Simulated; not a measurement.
**RbMn3: one candidate structure**

Where does RbMn3 go from the start given, Cu3Au (L1_2) type (Pm-3m, No. 221)?

Method: DFT PBE, scalar-relativistic, plane waves, PAW.

## (1) The starting structure

It takes space group Pm-3m (No. 221, cubic). The conventional cell has a = 4.278 Å, b = 4.278 Å, c = 4.278 Å, α = 90.00°, β = 90.00°, γ = 90.00°. Rb (site symmetry m-3m) has 12 Mn at 3.03 Å as nearest neighbours. Mn (site symmetry 4/mmm) is surrounded by 4 Rb at 3.03 Å and 8 Mn at 3.03 Å.

Structure file:

```
Rb Mn
1.0
     4.27816    0.00000    0.00000
     0.00000    4.27816    0.00000
     0.00000    0.00000    4.27816
Rb Mn
1 3
Direct
  0.00000 0.00000 0.00000
  0.00000 0.50000 0.50000
  0.50000 0.00000 0.50000
  0.50000 0.50000 0.00000
```

## (2) A first look at the start

input.yaml reads:

```yaml
crystal:
  lattice:
    - [4.2781567687, 0.0, 0.0]
    - [0.0, 4.2781567687, 0.0]
    - [0.0, 0.0, 4.2781567687]
  atoms:
    - { symbol: Rb, position: [0.0, 0.0, 0.0] }
    - { symbol: Mn, position: [0.0, 0.5, 0.5], spin: 4.0 }
    - { symbol: Mn, position: [0.5, 0.0, 0.5], spin: 4.0 }
    - { symbol: Mn, position: [0.5, 0.5, 0.0], spin: 4.0 }
basis:
  ecutwfc: 420
kpoints:
  mp_grid: { grid: [4, 4, 4] }
hamiltonian:
  xc: pbe
scf:
  occupations: { method: gaussian, width: 0.1 }
  lower_state_search: "off"
output:
  forces: true
  stress: true
  eigenvalues: true
  populations: true
magnetization:
  spin_polarized: true
```

On the command line:

```
$ dft run input.yaml --threads 1 --pin off --max-ram 2560MiB --backend cpu --events-out ev --progress --plain --runs-dir out
```

Log, cut to the lines that bear on the results:

```text
Warning: RAYON_NUM_THREADS=1 ignored (pool sized by the plan → 1); use --threads N
[...]
Pseudopotentials: kind: paw
Pseudopotential: Rb, paw, valence charge 9, recommended cutoff 420 eV (normal), Rb.paw
Pseudopotential: Mn, paw, valence charge 15, recommended cutoff 420 eV (normal), Mn.paw
Functional definition: PBE
[...]
Crystal: 4 atoms, lattice volume = 78.302 Å³
Basis set: ecut = 420 eV, 1551 PW (Γ), exchange–correlation on 60×60×60 points (8 copies of the dense FFT grid, shifted against one another)
Bands: 40, of which v1, the nominal top of the filled ones, is band 27 counted from 1 (26 counted from 0)
Symmetry: 48 space group operations
Space group: Pm-3m (ITA 221), of the structure as read, at distance tolerance 4.3e-5 Å
Magnetic group: BNS 221.92 (UNI 1594), of the structure as read, at distance tolerance 4.3e-5 Å
k-points: 10 of 64
[...]
Starting moments: Σ|m| = 12 μB on 3 of 4 sites
[...]
SCF iter   1: F=—  HF=-14957.514279 eV  |F-HF|=—  |Δ(HF+E_count)|=         —  Δρ=1.39e-2 (↑9.09e-3 ↓1.39e-2)  dr2=2.52e-1  dr2_m=5.71e-2  M=11.418 μB ∫|m|=11.476 μB  β_m=0.30  ethr=5.17e-4  ⟨swp⟩=1.1  Hψ=4340  notcnv=0
[...]
spin=Collinear: Kerker preconditioning applied to the charge; magnetization (m = ρ↑ − ρ↓) channel mixes plain (no charge-response kernel on spin).
spin-set hold released at iteration 1 (the charge has settled, or the pull on large starting moments outlasts its swing): the magnetisation degrees of freedom join the quasi-Newton model from the next iteration; the mixer history was flushed
[...]
SCF iter  10: F=-14957.681744 eV  HF=-14957.681744 eV  |F-HF|=1.34e-9  |Δ(HF+E_count)|=   1.30e-8  Δρ=3.50e-6 (↑1.79e-6 ↓3.50e-6)  dr2=9.49e-9  dr2_m=3.30e-9  M=10.970 μB ∫|m|=11.198 μB  ethr=1.85e-10  ⟨swp⟩=7.2  Hψ=2865  notcnv=0
[...]
SCF converged after 10 iterations
Magnetization: 10.9695 μB (32.4848 up, 21.5152 down)
Absolute magnetization: 11.1954 μB (∫|ρ↑−ρ↓|, with the PAW one-centre terms)
Spin contamination: 0.3066 ħ² per cell (⟨S²⟩ above its minimum at these occupations)
Per-site moments (μB) at R_I (Å): [(0.007635113188029333, 1.2478593856273454), (3.6329673439358583, 1.2478593856273454), (3.6329673439358587, 1.2478593856273454), (3.63296734393586, 1.2478593856273454)]
Free energy (F): -14957.681744 eV
[...]
E sigma→0 (E₀):  -14957.668138 eV
Entropy (-TS):   -0.027211 eV (-6.803 meV/atom)
Fermi energy:    11.291764 eV
[...]
--- Forces (eV/Å), atoms counted from 1 ---
  atom   1  Rb     0.00000000    -0.00000000    -0.00000000
  atom   2  Mn     0.00000000     0.00000000     0.00000000
  atom   3  Mn    -0.00000000    -0.00000000     0.00000000
  atom   4  Mn     0.00000000    -0.00000000     0.00000000
[...]
--- Stress (GPa, compression-positive) ---
        2.497377       0.000000       0.000000
       -0.000000       2.497377       0.000000
        0.000000       0.000000       2.497377
  P = ⅓ Tr σ = 2.4974 GPa (24.974 kbar)
--- Band table (eV; the first three rows and the last of 20) ---
[...]
--- Löwdin populations: 4 sites ---
  site symbol       q [e]    m [muB]
     0     Rb      8.6811    -0.0137
     1     Mn     14.8175     3.7341
     2     Mn     14.8175     3.7341
     3     Mn     14.8175     3.7341
  spilling = 0.016044 (of n_electrons = 54.000000)
```

Run time: 4.9 s. Hardware: 1 thread of Arm Neoverse V1, shared host; peak memory 0.34 GiB.

Site by site:

```csv
atom,moment in the atom's sphere (μB),Löwdin electrons
Rb1,0.01,8.68
Mn2,3.63,14.82
Mn3,3.63,14.82
Mn4,3.63,14.82
```

The Löwdin counts miss 0.87 of the 54 electrons, which the atomic orbitals do not span, so they are no charges.

Read-out: pressure 2.5 GPa, largest force 0.00 eV/Å, gap on this mesh none (metal). The gap decides the next run's mesh: 12×12×12 points.

## (3) Relaxing cell and atoms

Edit input.yaml of step 2 so:

```diff
@@ -13,3 +13,3 @@
 kpoints:
-  mp_grid: { grid: [4, 4, 4] }
+  mp_grid: { grid: [12, 12, 12] }
 hamiltonian:
@@ -18,3 +18,2 @@
   occupations: { method: gaussian, width: 0.1 }
-  lower_state_search: "off"
 output:
@@ -26 +25,6 @@
   spin_polarized: true
+relax:
+  adjacent_minimum: "off"
+  f_tol: 0.01
+  max_steps: 80
+  cell: { stress_tol: 0.05 }
```

On the command line:

```
$ dft run input.yaml --threads 1 --pin off --max-ram 2560MiB --backend cpu --events-out ev --progress --plain --runs-dir out
```

Log:

```text
Warning: RAYON_NUM_THREADS=1 ignored (pool sized by the plan → 1); use --threads N
Engine: dft, aarch64-unknown-linux-gnu
[... 4 set-up lines as earlier in the session ...]
  parameter kappa = 0.804
  parameter beta = 0.06672455060314922
  exchange = pbe_x(kappa = kappa, mu = beta*pi^2/3)
  correlation = pbe_c(beta = beta)
Crystal: 4 atoms, lattice volume = 78.302 Å³
Basis set: ecut = 420 eV, 1551 PW (Γ), exchange–correlation on 60×60×60 points (8 copies of the dense FFT grid, shifted against one another)
Bands: 40, of which v1, the nominal top of the filled ones, is band 27 counted from 1 (26 counted from 0)
[... 2 set-up lines as earlier in the session ...]
Magnetic group: BNS 221.92 (UNI 1594), of the structure as read, at distance tolerance 4.3e-5 Å
k-points: 84 of 1728
Non-local potential: Rb, projectors of the file, l = 0: 3, l = 1: 2, l = 2: 2
Non-local potential: Mn, projectors of the file, l = 0: 3, l = 1: 2, l = 2: 3, l = 3: 1
PAW form: soft (Blöchl's): semilocal exchange-correlation on the pseudo side does not see the compensation charge
PAW one-centre angular grid: Rb, 110 points (default); XC on 64 Gauss nodes
PAW one-centre angular grid: Mn, 590 points (default); XC on 64 Gauss nodes
Initial density: superposition of atomic densities (chi_scale 0.1, normalization cell, long waves kept (reshape's long-wave potential 0.00 eV rms))
Starting moments: Σ|m| = 12 μB on 3 of 4 sites
Initial wavefunctions: pseudopotential atomic-orbital guess
Functional: x = pbe(κ = 0.804, μ = 0.2195149727645171), c = pbe(β = 0.06672455060314922)
iter 1 solved again at ethr=8.71e-4 eV; its pass at ethr=3.10e-3 eV (dr2=4.70e-1 eV) is discarded
SCF iter   1: F=—  HF=-14956.687765 eV  |F-HF|=—  |Δ(HF+E_count)|=         —  Δρ=1.58e-2 (↑1.51e-2 ↓1.58e-2)  dr2=4.90e-1  dr2_m=5.09e-2  M=11.698 μB ∫|m|=11.758 μB  β_m=0.30  ethr=8.71e-4  ⟨swp⟩=1.0  Hψ=35693  notcnv=0
Mixer restart at iter 1: flushing history
preconditioner: auto → Kerker (q_TF=auto, 2.564 Å⁻¹)  [metal: Δε(μ)=0.006 eV  Ē_g=7.312 eV  σ=0.100 eV  W_gap=0.03  n_scr=26 (ndim 8)  ℏωp=22.2 eV  f_vac=0.000  D(μ)=6.31/eV (n_scr^D=80)]
spin=Collinear: Kerker preconditioning applied to the charge; magnetization (m = ρ↑ − ρ↓) channel mixes plain (no charge-response kernel on spin).
SCF iter   2: F=—  HF=-14956.699524 eV  |F-HF|=—  |Δ(HF+E_count)|=   1.18e-2  Δρ=8.54e-3 (↑7.71e-3 ↓8.54e-3)  dr2=4.44e-2  dr2_m=3.66e-2  M=11.643 μB ∫|m|=11.722 μB  β_m=0.35  ethr=8.71e-4  ⟨swp⟩=2.0  Hψ=10257  notcnv=0
SCF iter   3: F=—  HF=-14957.059044 eV  |F-HF|=—  |Δ(HF+E_count)|=         —  Δρ=7.48e-3 (↑7.48e-3 ↓7.25e-3)  dr2=8.17e-2  dr2_m=1.89e-2  M=11.551 μB ∫|m|=11.643 μB  β_m=0.35  ethr=8.23e-5  ⟨swp⟩=2.4  Hψ=10872  notcnv=0  defer=3
Mixer restart at iter 3: flushing history
SCF iter   4: F=—  HF=-14957.346279 eV  |F-HF|=—  |Δ(HF+E_count)|=   2.87e-1  Δρ=7.18e-3 (↑5.43e-3 ↓7.18e-3)  dr2=9.81e-2  dr2_m=9.93e-3  M=11.474 μB ∫|m|=11.577 μB  β_m=0.67  ethr=8.23e-5  ⟨swp⟩=2.0  Hψ=10435  notcnv=0  defer=189
SCF iter   5: F=—  HF=-14957.636206 eV  |F-HF|=—  |Δ(HF+E_count)|=   2.90e-1  Δρ=6.72e-3 (↑2.31e-3 ↓6.72e-3)  dr2=8.50e-2  dr2_m=6.75e-3  M=11.350 μB ∫|m|=11.471 μB  β_m=0.84  ethr=8.23e-5  ⟨swp⟩=2.2  Hψ=11368  notcnv=0  defer=261
SCF iter   6: F=—  HF=-14957.702022 eV  |F-HF|=—  |Δ(HF+E_count)|=   6.58e-2  Δρ=4.66e-3 (↑4.66e-3 ↓3.11e-3)  dr2=5.29e-2  dr2_m=8.72e-4  M=11.291 μB ∫|m|=11.426 μB  β_m=0.72  ethr=8.23e-5  ⟨swp⟩=2.0  Hψ=10727  notcnv=0  defer=387
SCF iter   7: F=—  HF=-14957.703569 eV  |F-HF|=—  |Δ(HF+E_count)|=   1.55e-3  Δρ=1.71e-3 (↑9.44e-4 ↓1.71e-3)  dr2=3.64e-3  dr2_m=3.26e-4  M=11.264 μB ∫|m|=11.402 μB  β_m=0.86  ethr=8.23e-5  ⟨swp⟩=2.5  Hψ=11366  notcnv=0  defer=428
SCF iter   8: F=—  HF=-14957.704509 eV  |F-HF|=—  |Δ(HF+E_count)|=   9.39e-4  Δρ=5.57e-4 (↑5.57e-4 ↓3.14e-4)  dr2=1.08e-3  dr2_m=4.82e-5  M=11.274 μB ∫|m|=11.413 μB  β_m=0.93  ethr=6.73e-6  ⟨swp⟩=2.1  Hψ=10138  notcnv=0  defer=428
SCF iter   9: F=—  HF=-14957.704262 eV  |F-HF|=—  |Δ(HF+E_count)|=   2.46e-4  Δρ=1.92e-4 (↑1.92e-4 ↓1.86e-4)  dr2=9.83e-5  dr2_m=1.68e-5  M=11.275 μB ∫|m|=11.416 μB  β_m=0.96  ethr=2.00e-6  ⟨swp⟩=1.5  Hψ=7020  notcnv=0  defer=428
SCF iter  10: F=—  HF=-14957.704250 eV  |F-HF|=—  |Δ(HF+E_count)|=   1.20e-5  Δρ=9.02e-5 (↑9.02e-5 ↓3.93e-5)  dr2=1.01e-5  dr2_m=1.81e-6  M=11.275 μB ∫|m|=11.417 μB  β_m=0.98  ethr=1.82e-7  ⟨swp⟩=2.1  Hψ=8588  notcnv=0  defer=428
SCF iter  11: F=—  HF=-14957.704249 eV  |F-HF|=—  |Δ(HF+E_count)|=   1.38e-6  Δρ=1.02e-5 (↑9.79e-6 ↓1.02e-5)  dr2=3.45e-7  dr2_m=9.92e-9  M=11.275 μB ∫|m|=11.418 μB  β_m=0.99  ethr=1.87e-8  ⟨swp⟩=2.4  Hψ=9241  notcnv=0  defer=428
SCF iter  12: F=—  HF=-14957.704249 eV  |F-HF|=—  |Δ(HF+E_count)|=   4.37e-8  Δρ=3.39e-6 (↑3.39e-6 ↓2.50e-6)  dr2=2.41e-8  dr2_m=5.60e-10  M=11.275 μB ∫|m|=11.418 μB  β_m=1.00  ethr=6.38e-10  ⟨swp⟩=2.1  Hψ=8871  notcnv=0  defer=428
SCF iter  13: F=-14957.704249 eV  HF=-14957.704249 eV  |F-HF|=4.68e-9  |Δ(HF+E_count)|=  5.09e-11  Δρ=1.49e-6 (↑1.49e-6 ↓1.35e-6)  dr2=6.09e-9  dr2_m=2.61e-11  M=11.275 μB ∫|m|=11.418 μB  ethr=4.47e-11  ⟨swp⟩=7.8  Hψ=27874  notcnv=0
SCF 1 converged in 13 iterations: F = -14957.704249 eV  dr2 = 6.09e-9
relax step   1: F+E_penalty+E_count = -14957.70424897 eV  Δ(F+E_penalty+E_count) = +0.000e0 eV  max|allowed force component| = 5.732e-29 eV/Å  Δτ_max = 0.0000 Å  P = +3.162 GPa  Ω = 78.302 Å³  (13 SCF iters, dr2 threshold 1.00e-7 eV, accepted)
[... 23 lines left out ...]
relax step   2: F+E_penalty+E_count = -14957.76601310 eV  Δ(F+E_penalty+E_count) = -6.176e-2 eV  max|allowed force component| = 1.269e-29 eV/Å  Δτ_max = 0.0000 Å  P = +0.488 GPa  Ω = 84.141 Å³  energy of the carried Pulay correction = -1.227e-3 eV  (11 SCF iters, dr2 threshold 4.00e-7 eV, accepted)
[... 14 lines left out ...]
relax step   3: F+E_penalty+E_count = -14957.76784117 eV  Δ(F+E_penalty+E_count) = -1.828e-3 eV  max|allowed force component| = 1.394e-29 eV/Å  Δτ_max = 0.0000 Å  P = +0.089 GPa  Ω = 85.301 Å³  energy of the carried Pulay correction = -1.460e-3 eV  (8 SCF iters, dr2 threshold 4.00e-7 eV, accepted)
[... 12 lines left out ...]
relax step   4: F+E_penalty+E_count = -14957.76786452 eV  Δ(F+E_penalty+E_count) = -2.334e-5 eV  max|allowed force component| = 2.327e-29 eV/Å  Δτ_max = 0.0000 Å  P = +0.004 GPa  Ω = 85.562 Å³  energy of the carried Pulay correction = -1.513e-3 eV  (7 SCF iters, dr2 threshold 1.96e-8 eV, accepted)
[... 13 lines left out ...]
relax step   5: F+E_penalty+E_count = -14957.76932735 eV  Δ(F+E_penalty+E_count) = -1.463e-3 eV  max|allowed force component| = 1.098e-29 eV/Å  Δτ_max = 0.0000 Å  P = +0.009 GPa  Ω = 85.562 Å³  stress off target by 9.12e-3 GPa  SCF on the basis re-selected at this cell (its energy is not comparable with the rows above)  (9 SCF iters)
basis re-selected at this cell: Δ(F+E_penalty+E_count) = -1.463e-3 eV, ΔP = +0.005 GPa vs the last step (what re-selecting the basis moved, of the pressure what is left beyond the Pulay correction that the steps carried, after the strain that the cell walked since its last selection, with what the two solves' SCF thresholds leave and, on support functions, any second-order correction that the steps lacked; it is no measure of the basis error at this ecutwfc). This SCF's stress stands 9.12e-3 GPa from its target on what of the cell is left free (relax.cell.stress_tol is 5.00e-2 GPa) and its largest allowed force component is 1.10e-29 eV/Å (relax.f_tol is 1.00e-2 eV/Å): within both
SCF converged after 9 iterations
Magnetization: 11.4992 μB (32.7496 up, 21.2504 down)
Absolute magnetization: 11.6987 μB (∫|ρ↑−ρ↓|, with the PAW one-centre terms)
Spin contamination: 0.3048 ħ² per cell (⟨S²⟩ above its minimum at these occupations)
Per-site moments (μB) at R_I (Å): [(0.0011068039255239953, 1.2852959471889183), (3.8042823348585513, 1.2852959471889183), (3.8042823348585504, 1.2852959471889183), (3.8042823348585455, 1.2852959471889183)]
Free energy (F): -14957.769327 eV
Harris-Foulkes:  -14957.769327 eV  (|F-HF|=2.73e-11)
Internal energy: -14957.730099 eV  (E = F + TS)
E sigma→0 (E₀):  -14957.749713 eV
Entropy (-TS):   -0.039228 eV (-9.807 meV/atom)
Fermi energy:    10.180349 eV
--- Per-component energies (eV) ---
  E_band       = -947.560562
  E_kinetic    = 1095.886447
  E_local      = -7395.487294  (includes V_loc(G=0)·N_el)
  E_nonlocal   = 927.652225
  E_hartree    = 2974.360953
  E_xc         = -462.644595
  E_vxc        = -561.369175  (∫ρ·V_xc dr)
  E_paw        = -6536.910904  (= ΣΔE_a)
  E_vpaw       = -962.964092  (= ΣTr[D̂ρ^β])
  E_aug_tail   = -0.000029  (compensation charges beyond the density's cutoff)
  E_ewald      = -5560.586902
  E_smearing   = -0.039228  (= −TS)
  E_closure    = 0.000000  (closes the sum)
  Σ components = -14957.769327   (vs F -14957.769327, Δ=0.00e0)
--- Forces (eV/Å), atoms counted from 1 ---
  atom   1  Rb     0.00000000     0.00000000    -0.00000000
  atom   2  Mn    -0.00000000    -0.00000000    -0.00000000
  atom   3  Mn    -0.00000000    -0.00000000    -0.00000000
  atom   4  Mn    -0.00000000    -0.00000000     0.00000000
  max |Σ_I F_I| component: 3.18e-29 eV/Å
--- Stress (GPa, compression-positive) ---
        0.009118       0.000000      -0.000000
        0.000000       0.009118       0.000000
       -0.000000       0.000000       0.009118
  P = ⅓ Tr σ = 0.0091 GPa (0.091 kbar)
--- Band table (eV; the first three rows and the last of 168) ---
  k-point 0 ↑: bands = ["-70.7031", "-70.6962", "-70.6962", "-39.5240", "-39.5240", "-39.5240", "-39.5159", "-39.5159", "-39.5159", "-39.3244", "-39.3244", "-39.3244", "-16.7860", "-1.0571", "-1.0571", "-1.0571", "4.5242", "6.7718", "6.7718", "6.9862", "7.1239", "7.1239", "7.1239", "8.0407", "8.0407", "8.0407", "8.5524", "8.5524", "8.7336", "9.0818", "9.0818", "9.0818", "12.4939", "12.4939", "12.4939", "12.8143", "12.8143", "17.6888", "17.6888", "17.6888"]
[... 3 lines left out ...]
--- Relaxed structure (4 steps of the walk, 4 accepted, 1 SCFs on fresh bases) ---
  F+E_penalty+E_count = -14957.76932735 eV   max|allowed force component| = 1.098e-29 eV/Å   (the final SCF, on the basis selected at the relaxed cell)
  cell:  # Å, volume = 85.5623 Å³
    - [4.4065041458854335, 3.8518598887744713e-34, -1.4444474582904269e-34]
    - [5.135813185032629e-34, 4.4065041458854335, 6.419766481290786e-35]
    - [-8.024708101613482e-35, 6.419766481290786e-35, 4.4065041458854335]
  atoms:
    - { symbol: Rb, position: [3.0011833733035075e-35, -4.689349020226794e-37, -2.813609412472152e-36] }
    - { symbol: Mn, position: [-3.00118337330773e-35, 0.5, 0.5] }
    - { symbol: Mn, position: [0.5, -3.282544314574153e-36, 0.5] }
    - { symbol: Mn, position: [0.5, 0.5, -2.813609412458502e-36] }
--- Löwdin populations: 4 sites ---
  site symbol       q [e]    m [muB]
     0     Rb      8.7844    -0.0113
     1     Mn     14.7956     3.9059
     2     Mn     14.7956     3.9059
     3     Mn     14.7956     3.9059
  spilling = 0.015348 (of n_electrons = 54.000000)
```

It took 3.1 min on 1 thread of Arm Neoverse V1, shared host; peak memory 0.65 GiB.

The steps of the relaxation:

```
step  E - E(step 1) (eV/cell)  largest force component (eV/Å)  pressure (GPa)  volume (Å³)
   1                   0.0000                          0.0000            3.16        78.30
   2                  -0.0618                          0.0000            0.49        84.14
   3                  -0.0636                          0.0000            0.09        85.30
   4                  -0.0636                          0.0000            0.00        85.56
   5                  -0.0651                          0.0000            0.01        85.56
```

Step 1 is the start. Step 5 repeats the geometry before it on a plane-wave basis chosen anew for that cell, so its energy need not be comparable with the rows above.

|  | before | after | change |
| --- | --- | --- | --- |
| a (Å) | 4.278 | 4.407 | +3.0 % |
| b (Å) | 4.278 | 4.407 | +3.0 % |
| c (Å) | 4.278 | 4.407 | +3.0 % |
| volume (Å³/atom) | 19.58 | 21.39 | +9.3 % |
| shortest distance (Å) | 3.025 | 3.116 | +3.0 % |
| space group (0.01 Å) | Pm-3m | Pm-3m | same |

The run keeps the 48 symmetry operations of the start, so it could not have lowered the symmetry.

By site:

```
atom  moment in the atom's sphere (μB)  Löwdin electrons
 Rb1                              0.00              8.78
 Mn2                              3.80             14.80
 Mn3                              3.80             14.80
 Mn4                              3.80             14.80
```

The Löwdin counts miss 0.83 of the 54 electrons, which the atomic orbitals do not span, so they are no charges.

[end of part 1 of 2]
